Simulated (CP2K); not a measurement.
# InHCl2 (SMILES [H][In]([Cl])[Cl]): GFN1-xTB

Aim: the energy difference between two shapes of InHCl2 at GFN1-xTB, from 2 runs. 

The results are computed with CP2K 2026.2.

1 further run of the same task is left out (set aside as unsound or not needed).

### 1 The system as given

InHCl2 has 4 atoms, charge 0, and is taken as a singlet. As SMILES, `[H][In]([Cl])[Cl]`. Geometry: a GFN2-xTB relaxation, a rough one for these elements and not checked as a minimum.

Bond lengths: In1–Cl2 2.286 Å, In1–Cl3 2.286 Å, In1–H4 1.709 Å. Angles: Cl2–In1–Cl3 113.5°, Cl2–In1–H4 123.2°, Cl3–In1–H4 123.2°.

### 2 Energy and forces at GFN1-xTB

File qs.inp:

```
&GLOBAL
 PROJECT_NAME qs
 RUN_TYPE ENERGY_FORCE
 PRINT_LEVEL MEDIUM
&END

&FORCE_EVAL
 METHOD Quickstep
 &DFT
  &QS
   METHOD XTB
   EPS_DEFAULT 1.0E-10
   &XTB
    GFN_TYPE TBLITE
    &TBLITE
     METHOD GFN1
    &END
    CHECK_ATOMIC_CHARGES F
   &END
  &END
  # cluster boundary conditions
  &POISSON
   PERIODIC NONE
   POISSON_SOLVER ANALYTIC
  &END
  # SCF settings
  &SCF
   SCF_GUESS ATOMIC
   EPS_SCF 1.0E-07
   MAX_SCF 150
   ADDED_MOS 4
   &DIAGONALIZATION
    ALGORITHM STANDARD
   &END
   &MIXING
    METHOD DIRECT_P_MIXING
    ALPHA 0.4
   &END
   &SMEAR ON
    METHOD FERMI_DIRAC
    ELECTRONIC_TEMPERATURE [K] 300
   &END
  &END
  # extra output
  &PRINT
   &MOMENTS
    PERIODIC F
    REFERENCE COM
    MAX_MOMENT 1
   &END
   &MO ON
    ENERGIES T
    OCCUPATION_NUMBERS T
    NDIGITS 6
    &EACH
     QS_SCF 0
    &END
    ADD_LAST NUMERIC
   &END
   &HIRSHFELD OFF
   &END
  &END
 &END
 &SUBSYS
  &CELL
   ABC 13.3 13.5 10
   PERIODIC NONE
  &END
  &COORD
   In     6.008785     6.456425     5.000845
   Cl     8.293045     6.554075     5.014275
   Cl     5.006955     8.511535     4.985725
   H      5.134315     4.988465     5.002135
  &END
 &END
 &PRINT
  &FORCES ON
  &END
 &END
&END
```

Command:

```
$ OMP_NUM_THREADS=1 cp2k.psmp -i qs.inp -o qs.out
```

What it wrote:

```text
CP2K| version string:                                       CP2K version 2026.2
[...]
 GLOBAL| Method name                                                        CP2K
[...]
 GLOBAL| Run type                                                   ENERGY_FORCE
[...]
                             - Atoms:                                          4
[...]
                             - Spherical basis functions:                     29
[...]
 Number of electrons:                                                         18
[...]
  *** SCF run converged in     9 steps ***
[...]
  Fermi energy:                                                -0.27086206226574
[...]
 TB_DIPOLE| Moment [Debye]         -1.44777566      -2.43000806       0.00190286
 TB_DIPOLE| Derivative [a.u.]       0.00000000       0.00000000       0.00000000
[...]
 ENERGY| Total FORCE_EVAL ( QS ) energy [hartree]            -10.650948337427627
 FORCES| Atomic forces [hartree/bohr]
 FORCES|   Atom     x               y               z               |f|
 FORCES|      1 -1.39675749E-02 -2.34663774E-02  2.10542466E-05   2.73086884E-02
 FORCES|      2  1.17862665E-02  2.22412204E-03  6.12536027E-05   1.19944382E-02
 FORCES|      3 -3.66168959E-03  1.14344483E-02 -7.29968104E-05   1.20066610E-02
 FORCES|      4  5.84299804E-03  9.80780706E-03 -9.31103882E-06   1.14163826E-02
 FORCES| Sum     3.98986399E-17  1.56125113E-17 -2.45639555E-19
 FORCES| Total atomic force                                       4.28452135E-17
[...]
```

It took 0.26 s on 1 thread of Arm Neoverse V1, shared host.

### 3 The distorted shape at the same level

File qs.inp:

```
&GLOBAL
    PROJECT_NAME qs
    RUN_TYPE ENERGY_FORCE
    PRINT_LEVEL MEDIUM
&END GLOBAL

&FORCE_EVAL
    METHOD QUICKSTEP
    &DFT
        # Quickstep
        &QS
            METHOD XTB
            EPS_DEFAULT 1.0E-10
            &XTB
                GFN_TYPE TBLITE
                &TBLITE
                    METHOD GFN1
                &END TBLITE
                CHECK_ATOMIC_CHARGES F
            &END XTB
        &END QS
        &POISSON
            PERIODIC NONE
            POISSON_SOLVER ANALYTIC
        &END POISSON
        &SCF
            SCF_GUESS ATOMIC
            EPS_SCF 1.0E-07
            MAX_SCF 150
            ADDED_MOS 4
            &DIAGONALIZATION
                ALGORITHM STANDARD
            &END DIAGONALIZATION
            &MIXING
                METHOD DIRECT_P_MIXING
                ALPHA 0.4
            &END MIXING
            &SMEAR ON
                METHOD FERMI_DIRAC
                ELECTRONIC_TEMPERATURE [K] 300
            &END SMEAR
        &END SCF
        &PRINT
            &MOMENTS
                PERIODIC F
                REFERENCE COM
                MAX_MOMENT 1
            &END MOMENTS
            &MO ON
                ENERGIES T
                OCCUPATION_NUMBERS T
                NDIGITS 6
                &EACH
                    QS_SCF 0
                &END EACH
                ADD_LAST NUMERIC
            &END MO
            &HIRSHFELD OFF
            &END HIRSHFELD
        &END PRINT
    &END DFT
    # structure
    &SUBSYS
        # vacuum box
        &CELL
            ABC 13.4 13.5 10
            PERIODIC NONE
        &END CELL
        &COORD
            In     6.077306     6.414128     5.023800
            Cl     8.398733     6.518606     5.023016
            Cl     5.001267     8.479017     5.002969
            H      5.256699     5.020983     4.976200
        &END COORD
    &END SUBSYS
    &PRINT
        &FORCES ON
        &END FORCES
    &END PRINT
&END FORCE_EVAL
```

Command:

```
$ OMP_NUM_THREADS=1 cp2k.psmp -i qs.inp -o qs.out
```

What it wrote:

```text
CP2K| version string:                                       CP2K version 2026.2
[...]
 GLOBAL| Method name                                                        CP2K
[...]
 GLOBAL| Run type                                                   ENERGY_FORCE
[...]
                             - Atoms:                                          4
[...]
                             - Spherical basis functions:                     29
[...]
 Number of electrons:                                                         18
[...]
  *** SCF run converged in    10 steps ***
[...]
  Fermi energy:                                                -0.26905537566753
[...]
 TB_DIPOLE| Moment [Debye]         -1.56417156      -2.80850580       0.02293594
 TB_DIPOLE| Derivative [a.u.]       0.00000000       0.00000000       0.00000000
[...]
 ENERGY| Total FORCE_EVAL ( QS ) energy [hartree]            -10.651688849178955
 FORCES| Atomic forces [hartree/bohr]
 FORCES|   Atom     x               y               z               |f|
 FORCES|      1  3.40489013E-03  7.80822998E-03 -3.78216123E-04   8.52670979E-03
 FORCES|      2  9.64514909E-04  2.15524530E-03  1.98466336E-04   2.36954852E-03
 FORCES|      3  1.93589211E-03  1.16264230E-03  2.12079070E-04   2.26812542E-03
 FORCES|      4 -6.30529716E-03 -1.11261176E-02 -3.23292828E-05   1.27886008E-02
 FORCES| Sum    -4.94396191E-17 -1.73472348E-17  1.49077799E-19
 FORCES| Total atomic force                                       5.23948920E-17
[...]
```

It took 0.26 s on 1 thread of Arm Neoverse V1, shared host.

### 4 What came out

At GFN1-xTB:

| quantity | value |
| --- | --- |
| first shape: total energy | -10.65095 Eh |
| first shape: dipole moment (from atomic charges alone) | 2.83 D |
| first shape: HOMO energy | -12.37 eV |
| first shape: LUMO energy | -6.47 eV |
| first shape: HOMO–LUMO gap | 5.89 eV |
| first shape: largest force on an atom | 1.404 eV/Å |
| distorted shape: total energy | -10.65169 Eh |
| distorted shape: dipole moment (from atomic charges alone) | 3.21 D |
| distorted shape: HOMO energy | -12.36 eV |
| distorted shape: LUMO energy | -6.43 eV |
| distorted shape: HOMO–LUMO gap | 5.93 eV |
| distorted shape: largest force on an atom | 0.658 eV/Å |
| energy change with the atoms displaced | -0.020 eV |

With the atoms displaced the energy falls by 0.02 eV (0.5 kcal/mol). The first shape isn't relaxed at this level, so the change isn't measured from a minimum. The largest force (first shape) is 1.40 eV/Å: the shape isn't a stationary point for this species at this level. The dipole (first shape) comes from point charges on the atoms alone, without atomic dipoles, so it is partial. The dipole (distorted shape) comes from point charges on the atoms alone, without atomic dipoles, so it is partial.
